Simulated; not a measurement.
# CuB: one candidate structure, part 2 of 3

Where does CuB go from the start given, zinc blende type (F-43m, No. 216)?

DFT r2SCAN, scalar-relativistic, plane waves, PAW. The steps go on from the part before.

**4. The relaxation**

The input, input.yaml:

```yaml
crystal:
  lattice:
    - [0.0, 2.3132657371, 2.3132657371]
    - [2.3132657371, 0.0, 2.3132657371]
    - [2.3132657371, 2.3132657371, 0.0]
  atoms:
    - { symbol: Cu, position: [0.0, 0.0, 0.0] }
    - { symbol: B, position: [0.25, 0.25, 0.25] }
basis:
  ecutwfc: 500
kpoints:
  mp_grid: { grid: [20, 20, 20] }
hamiltonian:
  xc: r2scan
scf:
  occupations: { method: gaussian, width: 0.1 }
output:
  forces: true
  stress: true
  eigenvalues: true
relax:
  adjacent_minimum: "off"
  f_tol: 0.01
  max_steps: 80
  cell: { stress_tol: 0.05 }
```

Command:

```bash
$ dft run input.yaml --threads 1 --pin off --max-ram 2560MiB --backend cpu --events-out ev --progress --plain --runs-dir out
```

Log:

```text
Warning: RAYON_NUM_THREADS=1 ignored (pool sized by the plan → 1); use --threads N
Engine: dft, x86_64-unknown-linux-gnu
Pseudopotentials: kind: paw
Pseudopotential: Cu, paw, valence charge 19, recommended cutoff 500 eV (meta_gga), Cu.paw
Pseudopotential: B, paw, valence charge 3, recommended cutoff 500 eV (meta_gga), B.paw
Functional definition: r2SCAN
  parameter k0 = 0.174
  parameter k1 = 0.065
  parameter a1 = 4.9479
  exchange = r2scan_x(k0 = k0, k1 = k1, a1 = a1)
  correlation = r2scan_c
Crystal: 2 atoms, lattice volume = 24.757 Å³
Basis set: ecut = 500 eV, 609 PW (Γ), exchange–correlation on 96×96×96 points (64 copies of the dense FFT grid, shifted against one another)
Bands: 15, of which v1, the nominal top of the filled ones, is band 11 counted from 1 (10 counted from 0)
Symmetry: 24 space group operations
Space group: F-43m (ITA 216), of the structure as read, at distance tolerance 2.9e-5 Å
k-points: 256 of 8000 (time reversal used)
Non-local potential: Cu, projectors of the file, l = 0: 3, l = 1: 2, l = 2: 3, l = 3: 1
Non-local potential: B, projectors of the file, l = 0: 2, l = 1: 2, l = 2: 1
PAW form: soft (Blöchl's): semilocal exchange-correlation on the pseudo side does not see the compensation charge
PAW frozen core: Cu, regenerated for the run's functional (the file was generated under x = pbe(κ = 0.804, μ = 0.2195149727645171), c = pbe(β = 0.06672455060314922))
PAW frozen core: B, regenerated for the run's functional (the file was generated under x = pbe(κ = 0.804, μ = 0.2195149727645171), c = pbe(β = 0.06672455060314922))
PAW one-centre angular grid: Cu, 590 points (default); XC on 160 Gauss nodes
PAW one-centre angular grid: B, 302 points (default); XC on 160 Gauss nodes
Initial density: superposition of atomic densities (neutral atoms: chi_scale 0, normalization atom), corrected by the library's trained network
Initial wavefunctions: pseudopotential atomic-orbital guess
Functional: x = r2scan, c = r2scan; τ floored in thin density (d = 2e-4 eV/Å³)
SCF iter   1: F=—  HF=-6785.353956 eV  |F-HF|=—  |Δ(HF+E_count)|=         —  Δρ=3.18e-2  dr2=1.58e-1  dr2_τ=3.61e-2  ethr=1.77e-3  ⟨swp⟩=5.0  Hψ=17613  notcnv=0
preconditioner: auto → none  [metal: Δε(μ)=0.007 eV  Ē_g=11.158 eV  σ=0.100 eV  W_gap=0.04  n_scr=8 (ndim 8)  ℏωp=27.9 eV  f_vac=0.001  D(μ)=0.91/eV (n_scr^D=8)  sad-step TF]
SCF iter   2: F=—  HF=-6785.366564 eV  |F-HF|=—  |Δ(HF+E_count)|=   1.26e-2  Δρ=2.26e-2  dr2=6.61e-2  dr2_τ=1.71e-3  ethr=7.18e-4  ⟨swp⟩=2.0  Hψ=8362  notcnv=0  defer=65
SCF iter   3: F=—  HF=-6785.345763 eV  |F-HF|=—  |Δ(HF+E_count)|=   2.08e-2  Δρ=3.89e-3  dr2=2.94e-3  dr2_τ=3.53e-5  ethr=3.01e-4  ⟨swp⟩=2.0  Hψ=6256  notcnv=0  defer=65
SCF iter   4: F=—  HF=-6785.345269 eV  |F-HF|=—  |Δ(HF+E_count)|=   4.94e-4  Δρ=1.62e-3  dr2=4.34e-4  dr2_τ=5.10e-6  ethr=1.33e-5  ⟨swp⟩=2.1  Hψ=7012  notcnv=0  defer=65
SCF iter   5: F=—  HF=-6785.345300 eV  |F-HF|=—  |Δ(HF+E_count)|=   3.09e-5  Δρ=3.05e-4  dr2=8.47e-6  dr2_τ=5.68e-7  ethr=1.97e-6  ⟨swp⟩=2.4  Hψ=5425  notcnv=0  defer=65
SCF iter   6: F=—  HF=-6785.345307 eV  |F-HF|=—  |Δ(HF+E_count)|=   7.27e-6  Δρ=9.99e-5  dr2=1.33e-6  dr2_τ=3.77e-8  ethr=3.85e-8  ⟨swp⟩=2.0  Hψ=5531  notcnv=0  defer=65
SCF iter   7: F=—  HF=-6785.345309 eV  |F-HF|=—  |Δ(HF+E_count)|=   1.33e-6  Δρ=5.60e-5  dr2=7.35e-7  dr2_τ=8.10e-9  ethr=6.05e-9  ⟨swp⟩=2.0  Hψ=5555  notcnv=0  defer=65
SCF iter   8: F=-6785.345309 eV  HF=-6785.345309 eV  |F-HF|=5.44e-10  |Δ(HF+E_count)|=   4.70e-8  Δρ=1.89e-6  dr2=5.88e-10  dr2_τ=2.36e-11  ethr=4.55e-10  ⟨swp⟩=4.1  Hψ=14786  notcnv=0
SCF 1 converged in 8 iterations: F = -6785.345309 eV  dr2 = 5.88e-10
relax step   1: F+E_penalty+E_count = -6785.34530868 eV  Δ(F+E_penalty+E_count) = +0.000e0 eV  max|allowed force component| = 1.203e-16 eV/Å  Δτ_max = 0.0000 Å  P = -0.142 GPa  Ω = 24.757 Å³  (8 SCF iters, dr2 threshold 1.00e-7 eV, accepted)
Crystal: 2 atoms, lattice volume = 24.744 Å³
Initial density: handed on by an earlier stage of this run
Initial wavefunctions: those handed on with the density
iter 1 solved again at ethr=8.60e-8 eV; its pass at ethr=3.10e-3 eV (dr2=1.89e-5 eV) is discarded
SCF iter   1: F=—  HF=-6785.345321 eV  |F-HF|=—  |Δ(HF+E_count)|=         —  Δρ=3.20e-4  dr2=1.82e-5  dr2_τ=3.58e-6  ethr=8.60e-8  ⟨swp⟩=1.0  Hψ=18467  notcnv=0
preconditioner: auto → none  [metal: Δε(μ)=0.007 eV  Ē_g=10.975 eV  σ=0.100 eV  W_gap=0.04  n_scr=8 (ndim 8)  ℏωp=27.9 eV  f_vac=0.000  D(μ)=0.92/eV (n_scr^D=8)]
SCF iter   2: F=—  HF=-6785.345336 eV  |F-HF|=—  |Δ(HF+E_count)|=   1.49e-5  Δρ=6.44e-4  dr2=6.47e-5  dr2_τ=4.84e-7  ethr=8.27e-8  ⟨swp⟩=2.0  Hψ=6378  notcnv=0  recentre
SCF iter   3: F=—  HF=-6785.345324 eV  |F-HF|=—  |Δ(HF+E_count)|=   1.21e-5  Δρ=2.28e-5  dr2=1.46e-7  dr2_τ=1.17e-9  ethr=8.27e-8  ⟨swp⟩=2.0  Hψ=5468  notcnv=0
SCF iter   4: F=-6785.345323 eV  HF=-6785.345323 eV  |F-HF|=9.46e-9  |Δ(HF+E_count)|=   3.28e-8  Δρ=1.11e-5  dr2=2.90e-8  dr2_τ=2.00e-9  ethr=2.28e-10  ⟨swp⟩=5.6  Hψ=16668  notcnv=0
SCF 2 converged in 4 iterations: F = -6785.345323 eV  dr2 = 2.90e-8
relax step   2: F+E_penalty+E_count = -6785.34532347 eV  Δ(F+E_penalty+E_count) = -1.479e-5 eV  max|allowed force component| = 1.261e-16 eV/Å  Δτ_max = 0.0000 Å  P = -0.076 GPa  Ω = 24.744 Å³  energy of the carried Pulay correction = +5.303e-6 eV  (4 SCF iters, dr2 threshold 5.02e-8 eV, accepted)
Crystal: 2 atoms, lattice volume = 24.727 Å³
iter 1 solved again at ethr=1.10e-7 eV; its pass at ethr=3.10e-3 eV (dr2=2.42e-5 eV) is discarded
SCF iter   1: F=—  HF=-6785.345325 eV  |F-HF|=—  |Δ(HF+E_count)|=         —  Δρ=3.62e-4  dr2=2.32e-5  dr2_τ=4.85e-6  ethr=1.10e-7  ⟨swp⟩=1.0  Hψ=18459  notcnv=0
preconditioner: auto → none  [metal: Δε(μ)=0.007 eV  Ē_g=10.980 eV  σ=0.100 eV  W_gap=0.04  n_scr=8 (ndim 8)  ℏωp=27.9 eV  f_vac=0.000  D(μ)=0.92/eV (n_scr^D=8)]
SCF iter   2: F=—  HF=-6785.345346 eV  |F-HF|=—  |Δ(HF+E_count)|=   2.13e-5  Δρ=7.39e-4  dr2=8.50e-5  dr2_τ=6.27e-7  ethr=1.06e-7  ⟨swp⟩=2.0  Hψ=6392  notcnv=0  recentre
SCF iter   3: F=—  HF=-6785.345330 eV  |F-HF|=—  |Δ(HF+E_count)|=   1.59e-5  Δρ=2.61e-5  dr2=1.52e-7  dr2_τ=1.40e-9  ethr=1.06e-7  ⟨swp⟩=2.0  Hψ=5469  notcnv=0
SCF iter   4: F=—  HF=-6785.345334 eV  |F-HF|=—  |Δ(HF+E_count)|=   3.28e-6  Δρ=1.34e-5  dr2=3.06e-8  dr2_τ=2.00e-9  ethr=6.61e-11  ⟨swp⟩=5.9  Hψ=18444  notcnv=0
SCF iter   5: F=—  HF=-6785.345334 eV  |F-HF|=—  |Δ(HF+E_count)|=   5.52e-9  Δρ=1.18e-5  dr2=1.72e-8  dr2_τ=3.31e-11  ethr=6.61e-11  ⟨swp⟩=3.9  Hψ=11826  notcnv=0
SCF iter   6: F=-6785.345334 eV  HF=-6785.345334 eV  |F-HF|=1.28e-9  |Δ(HF+E_count)|=   4.81e-9  Δρ=4.96e-6  dr2=3.19e-9  dr2_τ=1.91e-11  ethr=6.61e-11  ⟨swp⟩=3.9  Hψ=11911  notcnv=0
SCF 3 converged in 6 iterations: F = -6785.345334 eV  dr2 = 3.19e-9
relax step   3: F+E_penalty+E_count = -6785.34533363 eV  Δ(F+E_penalty+E_count) = -1.016e-5 eV  max|allowed force component| = 1.931e-16 eV/Å  Δτ_max = 0.0000 Å  P = -0.002 GPa  Ω = 24.727 Å³  energy of the carried Pulay correction = +1.147e-5 eV  (6 SCF iters, dr2 threshold 1.45e-8 eV, accepted)
Initial wavefunctions: pseudopotential atomic-orbital guess (no wavefunctions were taken with the density)
iter 1 solved again at ethr=1.39e-8 eV; its pass at ethr=3.10e-3 eV (dr2=3.05e-6 eV) is discarded
SCF iter   1: F=—  HF=-6785.345318 eV  |F-HF|=—  |Δ(HF+E_count)|=         —  Δρ=3.90e-6  dr2=1.97e-9  dr2_τ=4.77e-10  ethr=1.39e-8  ⟨swp⟩=3.9  Hψ=28966  notcnv=0
preconditioner: auto → none  [metal: Δε(μ)=0.007 eV  Ē_g=10.982 eV  σ=0.100 eV  W_gap=0.04  n_scr=8 (ndim 8)  ℏωp=27.9 eV  f_vac=0.000  D(μ)=0.92/eV (n_scr^D=8)]
SCF iter   2: F=—  HF=-6785.345322 eV  |F-HF|=—  |Δ(HF+E_count)|=   3.29e-6  Δρ=7.23e-6  dr2=9.18e-9  dr2_τ=9.00e-11  ethr=8.96e-12  ⟨swp⟩=2.0  Hψ=6666  notcnv=0
SCF iter   3: F=—  HF=-6785.345322 eV  |F-HF|=—  |Δ(HF+E_count)|=   1.20e-9  Δρ=2.83e-6  dr2=1.07e-9  dr2_τ=2.34e-11  ethr=8.96e-12  ⟨swp⟩=2.0  Hψ=6345  notcnv=0
SCF iter   4: F=—  HF=-6785.345322 eV  |F-HF|=—  |Δ(HF+E_count)|=  1.18e-10  Δρ=8.71e-7  dr2=9.53e-11  dr2_τ=3.99e-12  ethr=4.86e-12  ⟨swp⟩=2.8  Hψ=5508  notcnv=0
SCF iter   5: F=-6785.345322 eV  HF=-6785.345322 eV  |F-HF|=4.55e-12  |Δ(HF+E_count)|=  1.73e-11  Δρ=1.86e-7  dr2=4.02e-12  dr2_τ=8.04e-14  ethr=1.00e-12  ⟨swp⟩=4.4  Hψ=16223  notcnv=0
SCF 4 converged in 5 iterations: F = -6785.345322 eV  dr2 = 4.02e-12
relax step   4: F+E_penalty+E_count = -6785.34532169 eV  Δ(F+E_penalty+E_count) = +1.195e-5 eV  max|allowed force component| = 1.862e-16 eV/Å  Δτ_max = 0.0000 Å  P = -0.002 GPa  Ω = 24.727 Å³  stress off target by 2.42e-3 GPa  SCF on the basis re-selected at this cell (its energy is not comparable with the rows above)  (5 SCF iters)
basis re-selected at this cell: Δ(F+E_penalty+E_count) = +1.195e-5 eV, ΔP = -0.001 GPa vs the last step (what re-selecting the basis moved, of the pressure what is left beyond the Pulay correction that the steps carried, after the strain that the cell walked since its last selection, with what the two solves' SCF thresholds leave and, on support functions, any second-order correction that the steps lacked; it is no measure of the basis error at this ecutwfc). This SCF's stress stands 2.42e-3 GPa from its target on what of the cell is left free (relax.cell.stress_tol is 5.00e-2 GPa) and its largest allowed force component is 1.86e-16 eV/Å (relax.f_tol is 1.00e-2 eV/Å): within both
SCF converged after 5 iterations
Free energy (F): -6785.345322 eV
Harris-Foulkes:  -6785.345322 eV  (|F-HF|=4.55e-12)
Internal energy: -6785.340719 eV  (E = F + TS)
E sigma→0 (E₀):  -6785.343020 eV
Entropy (-TS):   -0.004603 eV (-2.301 meV/atom)
Fermi energy:    9.931766 eV
--- Per-component energies (eV) ---
  E_band       = -522.757361
  E_kinetic    = 340.251851
  E_local      = -5123.934597  (includes V_loc(G=0)·N_el)
  E_nonlocal   = 398.200535
  E_hartree    = 2245.979513
  E_xc         = -113.476287
  E_vxc        = -163.902446  (∫ρ·V_xc dr)
  E_paw        = -1748.706578  (= ΣΔE_a)
  E_vpaw       = -476.503341  (= ΣTr[D̂ρ^β])
  E_aug_tail   = 0.000150  (compensation charges beyond the density's cutoff)
  E_vtau       = 11.171641  (kinetic-family band-sum trace: ∫τ·v_τ [+ j·A + Jᵃ·Aᵃ] dr)
  E_ewald      = -2783.335756
  E_core_change = -0.319550  (= ΣΔE_core)
  E_smearing   = -0.004603  (= −TS)
  E_closure    = 0.000000  (closes the sum)
  Σ components = -6785.345322   (vs F -6785.345322, Δ=0.00e0)
--- Forces (eV/Å), atoms counted from 1 ---
  atom   1  Cu     0.00000000    -0.00000000     0.00000000
  atom   2  B     -0.00000000     0.00000000     0.00000000
  max |Σ_I F_I| component: 1.46e-16 eV/Å
--- Stress (GPa, compression-positive) ---
       -0.002419       0.000000       0.000000
        0.000000      -0.002419      -0.000000
        0.000000       0.000000      -0.002419
  P = ⅓ Tr σ = -0.0024 GPa (-0.024 kbar)
--- Band table (eV; the first three rows and the last of 256) ---
  k-point 0: bands = ["-107.9279", "-63.7152", "-63.7152", "-63.7152", "-1.2019", "4.8791", "4.8791", "4.8791", "5.9480", "5.9480", "15.1987", "15.1987", "15.1987", "20.7518", "21.9245"]
  k-point 1: bands = ["-107.9279", "-63.7154", "-63.7153", "-63.7153", "-1.1547", "4.8714", "4.8884", "4.8884", "5.9457", "5.9457", "14.9480", "15.1396", "15.1396", "20.8153", "21.9244"]
  k-point 2: bands = ["-107.9279", "-63.7157", "-63.7153", "-63.7153", "-1.0139", "4.8494", "4.9148", "4.9148", "5.9404", "5.9404", "14.2689", "14.9753", "14.9753", "20.9402", "21.9606"]
  k-point 255: bands = ["-107.9275", "-63.7189", "-63.7186", "-63.7174", "2.7301", "4.6833", "5.5429", "5.6065", "6.0040", "7.5328", "8.0014", "8.6370", "9.7330", "19.8552", "23.3527"]
--- Relaxed structure (3 steps of the walk, 3 accepted, 1 SCFs on fresh bases) ---
  F+E_penalty+E_count = -6785.34532169 eV   max|allowed force component| = 1.862e-16 eV/Å   (the final SCF, on the basis selected at the relaxed cell)
  cell:  # Å, volume = 24.7275 Å³
    - [-1.2139723868373743e-32, 2.312330568378524, 2.312330568378524]
    - [2.312330568378524, -9.592037851925948e-33, 2.312330568378524]
    - [2.312330568378524, 2.312330568378524, -1.0190744065791151e-34]
  atoms:
    - { symbol: Cu, position: [-7.519047436397194e-34, 1.135228730593302e-33, 8.585763508688831e-35] }
    - { symbol: B, position: [0.24999999999999997, 0.24999999999999997, 0.24999999999999997] }
```

Run time: 51 s. Hardware: 1 thread of Intel Xeon 6975P-C (Granite Rapids), shared host; peak memory 0.55 GiB.

Step by step:

```csv
step,energy from step 1 (eV/cell),largest force component (eV/Å),pressure (GPa),volume (Å³)
1,0.0000,0.0000,-0.14,24.76
2,0.0000,0.0000,-0.08,24.74
3,0.0000,0.0000,0.00,24.73
4,0.0000,0.0000,0.00,24.73
```

Step 1 is the start. Step 4 repeats the geometry before it on a plane-wave basis chosen anew for that cell, so its energy need not be comparable with the rows above.

Lengths and angles in the start's conventional setting:

|  | before | after | change |
| --- | --- | --- | --- |
| a (Å) | 4.627 | 4.625 | 0.0 % |
| b (Å) | 4.627 | 4.625 | 0.0 % |
| c (Å) | 4.627 | 4.625 | 0.0 % |
| volume (Å³/atom) | 12.38 | 12.36 | -0.1 % |
| shortest distance (Å) | 2.003 | 2.003 | 0.0 % |
| space group (0.01 Å) | F-43m | F-43m | same |

The run keeps the 24 symmetry operations of the start, so it could not have lowered the symmetry.

**5. Changed: mp_grid.grid [25, 25, 25]**

The input, input.yaml:

```yaml
crystal:
  lattice:
    - [0.0, 2.3123305684, 2.3123305684]
    - [2.3123305684, 0.0, 2.3123305684]
    - [2.3123305684, 2.3123305684, 0.0]
  atoms:
    - { symbol: Cu, position: [0.0, 0.0, 0.0] }
    - { symbol: B, position: [0.25, 0.25, 0.25] }
basis:
  ecutwfc: 500
kpoints:
  mp_grid: { grid: [25, 25, 25] }
hamiltonian:
  xc: r2scan
scf:
  occupations: { method: gaussian, width: 0.1 }
output:
  forces: true
  eigenvalues: true
  stress: true
```

Command:

```bash
$ dft run input.yaml --threads 1 --pin off --max-ram 2560MiB --backend cpu --events-out ev --progress --plain --runs-dir out
```

Log, cut to the lines that bear on the results:

```text
Warning: RAYON_NUM_THREADS=1 ignored (pool sized by the plan → 1); use --threads N
[...]
[... 4 set-up lines as earlier in the session ...]
[...]
Crystal: 2 atoms, lattice volume = 24.727 Å³
[...]
  atom   2  B     -0.00000000     0.00000000    -0.00000000
[...]
--- Stress (GPa, compression-positive) ---
       -0.018512       0.000000       0.000000
        0.000000      -0.018512      -0.000000
        0.000000      -0.000000      -0.018512
  P = ⅓ Tr σ = -0.0185 GPa (-0.185 kbar)
--- Band table (eV; the first three rows and the last of 455) ---
  k-point 0: bands = ["-107.9264", "-63.7138", "-63.7138", "-63.7138", "-1.2022", "4.8800", "4.8800", "4.8800", "5.9491", "5.9491", "15.1985", "15.1985", "15.1985", "20.7514", "21.9245"]
[...]
```

Run time: 14 s. Hardware: 1 thread of Intel Xeon 6975P-C (Granite Rapids), shared host; peak memory 0.63 GiB.

```
    run     ending  energy change  pressure (GPa)  gap (eV)  force (eV/Å)  cycles  time
 step 4  converged              0             0.0      0.00          0.00       -  51 s
variant  converged  -0.4 meV/atom             0.0      0.00          0.00       8  14 s
```

Changing the k-point mesh leaves the energy as it was (-0.4 meV/atom).

**6. Reference for the rattle test**

The input, input.yaml:

```yaml
crystal:
  lattice:
    - [2.3123305684, 2.3123305684, 0.0]
    - [2.3123305684, -2.3123305684, 4.6246611368]
    - [2.3123305684, -2.3123305684, -4.6246611368]
  atoms:
    - { symbol: Cu, position: [0.5, 1.0, 0.5] }
    - { symbol: Cu, position: [0.0, 0.5, 0.5] }
    - { symbol: Cu, position: [0.0, 0.0, 1.0] }
    - { symbol: Cu, position: [0.5, 0.5, 0.0] }
    - { symbol: B, position: [0.5, 0.125, 0.875] }
    - { symbol: B, position: [0.0, 0.625, 0.875] }
    - { symbol: B, position: [1.0, 0.125, 0.375] }
    - { symbol: B, position: [0.5, 0.625, 0.375] }
basis:
  ecutwfc: 500
kpoints:
  mp_grid: { grid: [8, 4, 4] }
hamiltonian:
  xc: r2scan
scf:
  occupations: { method: gaussian, width: 0.1 }
output:
  forces: true
  stress: true
  eigenvalues: true
```

Command:

```bash
$ dft run input.yaml --threads 1 --pin off --max-ram 2560MiB --backend cpu --events-out ev --progress --plain --runs-dir out
```

Log, cut to the lines that bear on the results:

```text
Warning: RAYON_NUM_THREADS=1 ignored (pool sized by the plan → 1); use --threads N
[...]
[... 4 set-up lines as earlier in the session ...]
[...]
Crystal: 8 atoms, lattice volume = 98.910 Å³
[...]
  atom   5  B     -0.00000000    -0.00000000    -0.03126018
  atom   6  B     -0.00000000    -0.00000000    -0.03126018
  atom   7  B     -0.00000000    -0.00000000    -0.03126018
  atom   8  B     -0.00000000    -0.00000000    -0.03126018
[...]
--- Stress (GPa, compression-positive) ---
        0.922221      -0.276894       0.000000
       -0.276894       0.922221      -0.000000
        0.000000      -0.000000      -1.980241
  P = ⅓ Tr σ = -0.0453 GPa (-0.453 kbar)
--- Band table (eV; the first three rows and the last of 35) ---
[...]
```

Wall time 16 s (1 thread of Intel Xeon 6975P-C (Granite Rapids), shared host); peak memory 0.64 GiB.

The cell is 4 times the relaxed one, so that distortions of longer period can show.

[end of part 2 of 3]
